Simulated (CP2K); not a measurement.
# CH2AlNS (AlH2(NCS)): a first try and a second

Aim: energy and gradient of CH2AlNS (AlH2(NCS)) at GFN0-xTB.

The calculation is run with CP2K 2026.2.

7 further runs of the same task are left out: 2 that didn't finish, 5 set aside as unsound or not needed.

## (1) The structure to begin with

CH2AlNS: 6 atoms, total charge 0, spin state singlet. SMILES: `[H][Al]([H])[N]=C=S`. Geometry: a GFN2-xTB relaxation, a rough one for these elements and not checked as a minimum.

Bond lengths: Al1–N4 1.790 Å, N4–C5 1.205 Å, C5–S6 1.548 Å, Al1–H2 1.535 Å, Al1–H3 1.534 Å. Angles: Al1–N4–C5 178.6°, N4–C5–S6 180.0°, H2–Al1–N4 119.5°, H3–Al1–N4 119.6°, H2–Al1–H3 120.9°.

## (2) The input as first written

job.inp

```
&GLOBAL
    PROJECT_NAME job
    RUN_TYPE ENERGY_FORCE
    PRINT_LEVEL MEDIUM
&END GLOBAL

&FORCE_EVAL
    METHOD Quickstep
    &DFT
        &QS
            METHOD XTB
            EPS_DEFAULT 1.0E-10
            &XTB
                GFN_TYPE 0
                CHECK_ATOMIC_CHARGES F
            &END XTB
        &END QS
        &POISSON
            PERIODIC NONE
            POISSON_SOLVER ANALYTIC
        &END POISSON
        # SCF settings
        &SCF
            SCF_GUESS ATOMIC
            EPS_SCF 1.0E-06
            MAX_SCF 55
            ADDED_MOS 8
            &DIAGONALIZATION
                ALGORITHM STANDARD
            &END DIAGONALIZATION
            &MIXING
                METHOD DIRECT_P_MIXING
                ALPHA 0.4
            &END MIXING
        &END SCF
        # extra output
        &PRINT
            &MOMENTS
                PERIODIC F
                REFERENCE COM
                MAX_MOMENT 1
            &END MOMENTS
            &MO ON
                ENERGIES T
                OCCUPATION_NUMBERS T
                NDIGITS 6
                &EACH
                    QS_SCF 0
                &END EACH
                ADD_LAST NUMERIC
            &END MO
            &HIRSHFELD OFF
            &END HIRSHFELD
        &END PRINT
    &END DFT
    # structure
    &SUBSYS
        &CELL
            ABC 15.2 17.9 8.2
            PERIODIC NONE
        &END CELL
        &COORD
            Al     1.230533     2.131535    -0.008428
            H      4.128504     2.094308     0.091387
            H     -0.227655     4.637293    -0.061548
            N     -0.471090    -0.791682    -0.040572
            C     -1.603281    -2.766219    -0.010110
            S     -3.056991    -5.305236     0.029272
        &END COORD
        &TOPOLOGY
            &CENTER_COORDINATES
            &END CENTER_COORDINATES
        &END TOPOLOGY
    &END SUBSYS
    # extra output
    &PRINT
        &FORCES ON
        &END FORCES
    &END PRINT
&END FORCE_EVAL
```

Started as:

```bash
$ OMP_NUM_THREADS=1 cp2k.psmp -i job.inp > job.out 2>&1
```

Standard output:

```text
CP2K| version string:                                       CP2K version 2026.2
[...]
 GLOBAL| Method name                                                        CP2K
[...]
 GLOBAL| Run type                                                   ENERGY_FORCE
[...]
                             - Atoms:                                          6
[...]
                             - Spherical basis functions:                     30
[...]
 Number of electrons:                                                         20
[...]
 TB_DIPOLE| Moment [Debye]        -48.43458541     -84.13212686       0.61200737
 TB_DIPOLE| Derivative [a.u.]       0.00000000       0.00000000       0.00000000
[...]
 ENERGY| Total FORCE_EVAL ( QS ) energy [hartree]            -10.241165691653300
 FORCES| Atomic forces [hartree/bohr]
 FORCES|   Atom     x               y               z               |f|
 FORCES|      1  7.32378310E-03  1.25520990E-02  3.05915924E-04   1.45357000E-02
 FORCES|      2 -2.46182930E-02  3.16920854E-04 -8.46535983E-04   2.46348820E-02
 FORCES|      3  1.23926439E-02 -2.12905067E-02  4.52820933E-04   2.46387570E-02
 FORCES|      4  2.05521785E-03  3.45051009E-03  1.60857168E-04   4.01942973E-03
 FORCES|      5  9.37021435E-04  1.64509283E-03 -2.55919679E-05   1.89340818E-03
 FORCES|      6  1.90962668E-03  3.32588393E-03 -4.74660747E-05   3.83541796E-03
 FORCES| Sum    -1.27935856E-17 -3.72965547E-17  1.53821183E-18
 FORCES| Total atomic force                                       3.94597887E-17
[...]
```

It took 0.26 s on 1 thread of Arm Neoverse V1, shared host.

## (3) What went wrong

The run finished; that doesn't make the result usable.

The fault: numbers in bohr are read as ångström, which stretches the molecule by 1.89. As the program read them, the closest atoms are 2.28 Å apart, against 1.20 Å in the sound input.

## (4) Try two

mol.inp

```
&GLOBAL
    PROJECT mol
    RUN_TYPE ENERGY_FORCE
    PRINT_LEVEL MEDIUM
&END GLOBAL

&FORCE_EVAL
    METHOD QUICKSTEP
    &DFT
        CHARGE 0
        MULTIPLICITY 1
        # Quickstep
        &QS
            METHOD XTB
            EPS_DEFAULT 1.0E-10
            &XTB
                GFN_TYPE 0
                CHECK_ATOMIC_CHARGES F
            &END XTB
        &END QS
        # cluster boundary conditions
        &POISSON
            PERIODIC NONE
            POISSON_SOLVER ANALYTIC
        &END POISSON
        # self-consistent field
        &SCF
            SCF_GUESS ATOMIC
            EPS_SCF 1.0E-06
            MAX_SCF 150
            ADDED_MOS 8
            &DIAGONALIZATION
                ALGORITHM STANDARD
            &END DIAGONALIZATION
            &MIXING
                METHOD DIRECT_P_MIXING
                ALPHA 0.4
            &END MIXING
        &END SCF
        &PRINT
            &MOMENTS
                PERIODIC F
                REFERENCE COM
                MAX_MOMENT 1
            &END MOMENTS
            &MO ON
                ENERGIES T
                OCCUPATION_NUMBERS T
                NDIGITS 6
                &EACH
                    QS_SCF 0
                &END EACH
                ADD_LAST NUMERIC
            &END MO
            &HIRSHFELD OFF
            &END HIRSHFELD
        &END PRINT
    &END DFT
    # atoms, cell and kinds
    &SUBSYS
        # vacuum box
        &CELL
            ABC [angstrom] 11.8 13.3 8.1
            PERIODIC NONE
        &END CELL
        &COORD
            Al     6.267660     7.954690     4.037645
            H      7.801200     7.934990     4.090465
            H      5.496020     9.280680     4.009535
            N      5.367200     6.407790     4.020635
            C      4.768070     5.362910     4.036755
            S      3.998800     4.019320     4.057595
        &END COORD
    &END SUBSYS
    &PRINT
        &FORCES ON
        &END FORCES
    &END PRINT
&END FORCE_EVAL
```

Started as:

```bash
$ OMP_NUM_THREADS=1 cp2k.psmp mol.inp > mol.out
```

Standard output:

```text
CP2K| version string:                                       CP2K version 2026.2
[...]
 GLOBAL| Method name                                                        CP2K
[...]
 GLOBAL| Run type                                                   ENERGY_FORCE
[...]
                             - Atoms:                                          6
[...]
                             - Spherical basis functions:                     30
[...]
 Number of electrons:                                                         20
[...]
 TB_DIPOLE| Moment [Debye]          1.38077684       2.39441831      -0.01337834
 TB_DIPOLE| Derivative [a.u.]       0.00000000       0.00000000       0.00000000
[...]
 ENERGY| Total FORCE_EVAL ( QS ) energy [hartree]            -10.832123011696595
 FORCES| Atomic forces [hartree/bohr]
 FORCES|   Atom     x               y               z               |f|
 FORCES|      1 -2.59849695E-03 -4.48479366E-03 -5.69557093E-05   5.18351276E-03
 FORCES|      2 -4.37089724E-03  2.58638548E-04 -1.98409670E-04   4.38303582E-03
 FORCES|      3  2.34246374E-03 -3.69555986E-03  3.74137598E-05   4.37557983E-03
 FORCES|      4  1.07142334E-02  1.84868337E-02  2.69390453E-04   2.13689117E-02
 FORCES|      5 -7.57588925E-03 -1.32296236E-02  2.14231866E-05   1.52452451E-02
 FORCES|      6  1.48858634E-03  2.66450489E-03 -7.28620204E-05   3.05299599E-03
 FORCES| Sum    -4.42354486E-17 -4.28476699E-16 -3.10352872E-18
 FORCES| Total atomic force                                       4.30765235E-16
[...]
```

It took 0.26 s on 1 thread of Arm Neoverse V1, shared host.

## (5) What came out

At GFN0-xTB:

| quantity | value |
| --- | --- |
| total energy | -10.83212 Eh |
| dipole moment (from atomic charges alone) | 2.76 D |
| HOMO energy | -11.38 eV |
| LUMO energy | -7.05 eV |
| HOMO–LUMO gap | 4.33 eV |
| dispersion energy | -3.69 kJ/mol |
| largest force on an atom | 1.099 eV/Å |

The first attempt's energy was +16.081 eV off this one. The dipole comes from point charges on the atoms alone, without atomic dipoles, so it is partial. The largest force is 1.10 eV/Å: the shape isn't a stationary point for this species at this level.
